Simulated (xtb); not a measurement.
# InNH3Cl3 (SMILES [NH3]->[In]([Cl])([Cl])[Cl]): levels of theory compared

Aim: a comparison of 3 runs (GFN2-xTB, GFN0-xTB, GFN1-xTB) of InNH3Cl3. 

The results are computed with xtb 6.7.1.

3 further runs of the same task are left out: 3 set aside as unsound or not needed.

## (1) The structure to begin with

InNH3Cl3: 8 atoms, total charge 0, spin state singlet. As SMILES, `[NH3]->[In]([Cl])([Cl])[Cl]`. The shape comes from GFN2-xTB, which is rough for such elements, and wasn't checked as a minimum.

Bond lengths: In1–N2 2.411 Å, In1–Cl6 2.302 Å, In1–Cl7 2.302 Å, In1–Cl8 2.302 Å, N2–H3 1.016 Å, N2–H4 1.016 Å, N2–H5 1.016 Å. Some angles: N2–In1–Cl6 96.7°, N2–In1–Cl7 96.7°, N2–In1–Cl8 96.6°, Cl6–In1–Cl7 118.7°, Cl6–In1–Cl8 118.6°, Cl7–In1–Cl8 118.7°, In1–N2–H3 110.0°, In1–N2–H4 110.0°, In1–N2–H5 110.0°, H3–N2–H4 108.9°.

## (2) Energy and gradient at GFN2-xTB (run 1)

Input file geom.xyz:

```xyz
8

In    -0.00096000     0.00246000    -1.23550000
N      0.00086000    -0.00168000     1.17511000
H     -0.95220000     0.04769000     1.52430000
H      0.52155000     0.79822000     1.52400000
H      0.43462000    -0.85324000     1.52075000
Cl     2.28559000    -0.01721000    -1.50457000
Cl    -1.12883000     1.99211000    -1.49956000
Cl    -1.16062000    -1.96835000    -1.50452000
```

Run with:

```sh
xtb geom.xyz --json --gfn 2 --grad --chrg 0 --uhf 0 > run.log
```

The log of the run:

```text
* xtb version 6.7.1
[...]
          :  # basis functions                  47          :
[...]
          :  # electrons                        32          :
[...]
          :  Hamiltonian                  GFN2-xTB          :
[...]
          :  net charge                          0          :
          :  unpaired electrons                  0          :
[...]
   *** convergence criteria satisfied after 12 iterations ***
[...]
         ::                     SUMMARY                     ::
         :::::::::::::::::::::::::::::::::::::::::::::::::::::
         :: total energy             -19.482316335524 Eh    ::
         :: gradient norm              0.000154765533 Eh/a0 ::
         :: HOMO-LUMO gap              3.742329879340 eV    ::
         ::.................................................::
         :: SCC energy               -19.544402834085 Eh    ::
         :: -> isotropic ES            0.034867268614 Eh    ::
         :: -> anisotropic ES          0.002857863912 Eh    ::
         :: -> anisotropic XC          0.003119711234 Eh    ::
         :: -> dispersion             -0.006668884581 Eh    ::
         :: repulsion energy           0.062086498561 Eh    ::
         :: add. restraining           0.000000000000 Eh    ::
         :: total charge               0.000000000000 e     ::
         :::::::::::::::::::::::::::::::::::::::::::::::::::::
[...]
        16        2.0000           -0.4243992             -11.5485 (HOMO)
        17                         -0.2868711              -7.8062 (LUMO)
[...]
     #   Z          covCN         q      C6AA      α(0)
     1  49          3.035     0.134   276.783    31.391
     2   7          3.253    -0.315    28.090     7.872
     3   1          0.860     0.215     1.030     1.590
     4   1          0.860     0.215     1.031     1.590
     5   1          0.860     0.215     1.030     1.590
     6  17          0.787    -0.155   103.869    15.590
     7  17          0.787    -0.155   103.864    15.590
     8  17          0.787    -0.155   103.874    15.591
[...]
molecular dipole:
                 x           y           z       tot (Debye)
 q only:        0.002      -0.002       2.170
   full:        0.002      -0.002       2.164       5.501
molecular quadrupole (traceless):
[...]
          | TOTAL ENERGY              -19.482316335524 Eh   |
          | GRADIENT NORM               0.000154765533 Eh/α |
          | HOMO-LUMO GAP               3.742329879340 eV   |
           -------------------------------------------------
[...]
```

Standard error:

```text
normal termination of xtb
```

Wall time 0.025 s (1 thread of Arm Neoverse V2, shared host).

## (3) Energy and forces at GFN0-xTB (run 2)

Input file coord:

```
$coord
     -0.001814137080      0.004648726267     -2.334756626975  in
      0.001625164467     -0.003174739889      2.220636066309  n
     -1.799397215869      0.090121038883      2.880509531767  h
      0.985586660299      1.508417187199      2.879942613930  h
      0.821312768285     -1.612389918576      2.873801004025  h
      4.319139133183     -0.032522186605     -2.843225235328  cl
     -2.133179541261      3.764542310128     -2.833757707444  cl
     -2.193253934763     -3.719642417407     -2.843130749022  cl
$end
```

Run with:

```sh
xtb coord -c 0 --gfn 0 --grad > xtb.out 2> xtb.err
```

The log of the run:

```text
* xtb version 6.7.1
[...]
          :  # basis functions                  50          :
[...]
          :  # electrons                        32          :
[...]
 Zeroth order Hamiltonian       ...        0 min,  0.000 sec ( 15.792%)
[...]
         ::                     SUMMARY                     ::
         :::::::::::::::::::::::::::::::::::::::::::::::::::::
         :: total energy             -18.821851523918 Eh    ::
         :: gradient norm              0.015608168821 Eh/a0 ::
         :: HOMO-LUMO gap              5.099340273207 eV    ::
         ::.................................................::
         :: H0 energy                -18.756210087938 Eh    ::
         :: repulsion energy           0.070024603123 Eh    ::
         :: electrostat energy        -0.133025094804 Eh    ::
         :: -> Gsolv                   0.000000000000 Eh    ::
         ::    -> Gsasa                0.000000000000 Eh    ::
         ::    -> Gshift               0.000000000000 Eh    ::
         :: dispersion energy         -0.002640944299 Eh    ::
         :: short-range corr.          0.000000000000 Eh    ::
         :: add. restraining           0.000000000000 Eh    ::
         :: total charge              -0.000000000000 e     ::
         :::::::::::::::::::::::::::::::::::::::::::::::::::::
[...]
        16        2.0000           -0.4505905             -12.2612 (HOMO)
        17                         -0.2631932              -7.1619 (LUMO)
[...]
     #   Z          covCN         q      C6AA      α(0)
     1  49          3.035     0.533   269.087    30.836
     2   7          3.253    -1.251    65.325    12.102
     3   1          0.860     0.417     0.450     1.051
     4   1          0.860     0.417     0.450     1.051
     5   1          0.860     0.417     0.450     1.051
     6  17          0.787    -0.178   102.613    15.484
     7  17          0.787    -0.178   102.612    15.484
     8  17          0.787    -0.178   102.612    15.483
[...]
          | TOTAL ENERGY              -18.821851523918 Eh   |
          | GRADIENT NORM               0.015608168821 Eh/α |
          | HOMO-LUMO GAP               5.099340273207 eV   |
           -------------------------------------------------
[...]
```

Standard error:

```text
normal termination of xtb
```

Run time: 0.021 s. Hardware: 1 thread of Arm Neoverse V2, shared host.

## (4) Energy and forces at GFN1-xTB (run 3)

Input file .CHRG:

```
0
```

Input file .UHF:

```
0
```

Input file input.xyz:

```xyz
8

In    -0.000960     0.002460    -1.235500
N      0.000860    -0.001680     1.175110
H     -0.952200     0.047690     1.524300
H      0.521550     0.798220     1.524000
H      0.434620    -0.853240     1.520750
Cl     2.285590    -0.017210    -1.504570
Cl    -1.128830     1.992110    -1.499560
Cl    -1.160620    -1.968350    -1.504520
```

Run with:

```sh
xtb --grad --gfn 1 --json -- input.xyz > run.log 2> xtb.err
```

The log of the run:

```text
* xtb version 6.7.1
[...]
          :  # basis functions                  50          :
[...]
          :  # electrons                        32          :
[...]
          :  Hamiltonian                  GFN1-xTB          :
[...]
          :  net charge                          0          :
          :  unpaired electrons                  0          :
[...]
   *** convergence criteria satisfied after 9 iterations ***
[...]
         ::                     SUMMARY                     ::
         :::::::::::::::::::::::::::::::::::::::::::::::::::::
         :: total energy             -19.266113111020 Eh    ::
         :: gradient norm              0.017306334947 Eh/a0 ::
         :: HOMO-LUMO gap              4.953103434338 eV    ::
         ::.................................................::
         :: SCC energy               -19.338263241806 Eh    ::
         :: -> electrostatic           0.023111314720 Eh    ::
         :: repulsion energy           0.075974095988 Eh    ::
         :: dispersion energy         -0.003823965201 Eh    ::
         :: halogen bond corr.         0.000000000000 Eh    ::
         :: add. restraining           0.000000000000 Eh    ::
         :: total charge              -0.000000000000 e     ::
         :::::::::::::::::::::::::::::::::::::::::::::::::::::
[...]
        16        2.0000           -0.4535177             -12.3408 (HOMO)
        17                         -0.2714945              -7.3877 (LUMO)
[...]
     #   Z sym  total        # sym  WBO       # sym  WBO       # sym  WBO
 ---------------------------------------------------------------------------
     1  49      2.777 --     7      0.832     6      0.832     8      0.832
                             2      0.281
     2   7      3.244 --     4      0.947     3      0.947     5      0.947
                             1      0.281
     3   1      0.954 --     2      0.947
     4   1      0.954 --     2      0.947
     5   1      0.954 --     2      0.947
     6  17      1.174 --     1      0.832     7      0.149     8      0.149
     7  17      1.174 --     1      0.832     6      0.149     8      0.149
     8  17      1.174 --     1      0.832     7      0.149     6      0.149
 ---------------------------------------------------------------------------
[...]
          | TOTAL ENERGY              -19.266113111020 Eh   |
          | GRADIENT NORM               0.017306334947 Eh/α |
          | HOMO-LUMO GAP               4.953103434338 eV   |
           -------------------------------------------------
[...]
```

Standard error:

```text
normal termination of xtb
```

It took 0.025 s on 1 thread of Arm Neoverse V2, shared host.

## (5) All runs side by side

| run | level | energy (Eh) | dipole moment (D) | HOMO energy (eV) | LUMO energy (eV) | wall time |
| --- | --- | --- | --- | --- | --- | --- |
| 1 | GFN2-xTB | -19.482316 | 5.50 | -11.55 | -7.81 | 0.025 s |
| 2 | GFN0-xTB | -18.821852 | 6.10 | -12.26 | -7.16 | 0.021 s |
| 3 | GFN1-xTB | -19.266113 | 6.00 | -12.34 | -7.39 | 0.025 s |

## (6) Results

```
                       quantity          value
            run 3: total energy   -19.26611 Eh
           run 3: dipole moment         6.00 D
             run 3: HOMO energy      -12.34 eV
             run 3: LUMO energy       -7.39 eV
           run 3: HOMO–LUMO gap        4.95 eV
       run 3: dispersion energy  -10.04 kJ/mol
run 3: largest force on an atom     0.354 eV/Å
```

**Reading.** The dipole moment (its size) runs from 5.50 D (GFN2-xTB) to 6.10 D (GFN0-xTB). The HOMO–LUMO gap runs from 3.74 eV (GFN2-xTB) to 5.10 eV (GFN0-xTB). Force-field and semi-empirical energies have zeros of their own, so their totals don't compare. All runs together took 0.071 s, the longest 0.025 s.
